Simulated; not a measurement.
A first try at a ladder of methods at one geometry of BClH2Se, SMILES ClB[SeH], using the Python package of the program (0.2.0).

`methods.py`:
```python
"""One geometry of BClH2Se, method by method."""

import dft as az

GEOMETRY = """
Cl   -2.00990   -0.14380    0.32690
B    -0.34280   -0.45000   -0.25010
Se    0.90860    1.07280   -0.58120
H     0.08900   -1.55130   -0.41580
H    -1.70990   -0.14380    0.32690
"""

geometry = az.Crystal.molecule()
for line in GEOMETRY.strip().splitlines():
    symbol, *xyz = line.split()
    geometry = geometry.atom(symbol, [float(v) for v in xyz])

base = geometry.calculation().basis(gaussian="def2-SVP")

methods = ["mp2", "ccsd", "ccsd_t"]
batch = az.Session.batch([base.correlation(m).input() for m in methods])
reports = sorted(batch.plan().execute().molecular_reports, key=lambda each: each["member"])
print(f"Hartree-Fock reference {reports[0]['reference_energy_ev'] / 27.211386246:.6f} Ha")
best = reports[-1]["free_energy_ev"] - reports[-1]["reference_energy_ev"]
for method, each in zip(methods, reports):
    gained = each["free_energy_ev"] - each["reference_energy_ev"]
    print(f"{method:8s} total {each['free_energy_ev'] / 27.211386246:.6f} Ha  correlation {gained:9.4f} eV  ({100 * gained / best:.1f} % of the last)")
```

Output of `python methods.py`:
```text
Hartree-Fock reference -2876.826766 Ha
mp2      total -2877.308289 Ha  correlation  -13.1029 eV  (92.3 % of the last)
ccsd     total -2877.331184 Ha  correlation  -13.7259 eV  (96.7 % of the last)
ccsd_t   total -2877.348562 Ha  correlation  -14.1988 eV  (100.0 % of the last)
```

No error stopped it. What is wrong with the input all the same?

The fault: two atoms almost overlap. The change:

```diff
--- before
+++ after
@@ -9,3 +9,3 @@
 H     0.08900   -1.55130   -0.41580
-H    -1.70990   -0.14380    0.32690
+H     1.40500    0.99870    0.87880
 """
```

The mended script runs so:

Output of `python methods.py`:
```text
Hartree-Fock reference -2884.764918 Ha
mp2      total -2885.218176 Ha  correlation  -12.3338 eV  (91.7 % of the last)
ccsd     total -2885.246258 Ha  correlation  -13.0979 eV  (97.4 % of the last)
ccsd_t   total -2885.259328 Ha  correlation  -13.4536 eV  (100.0 % of the last)
```

Caveats:
- Total energies depend on the basis set; only differences at equal settings carry meaning.
- The geometry is a force-field or estimated start, not a minimum of this method, and the basis set is short of its limit. A lower total doesn't mark the better method: functionals have no common bound, and MP2 and coupled cluster aren't variational.
- Inner cores stay frozen; a filled d shell under the valence of the heavier atoms is correlated with it.

Cost: of two timed runs behind this (inputs of 5 atoms), the shorter took 7.6 s of wall time and the longer 9.3 s, on one thread of Arm Neoverse V1. The hosts were shared with other jobs. The program was a development build.
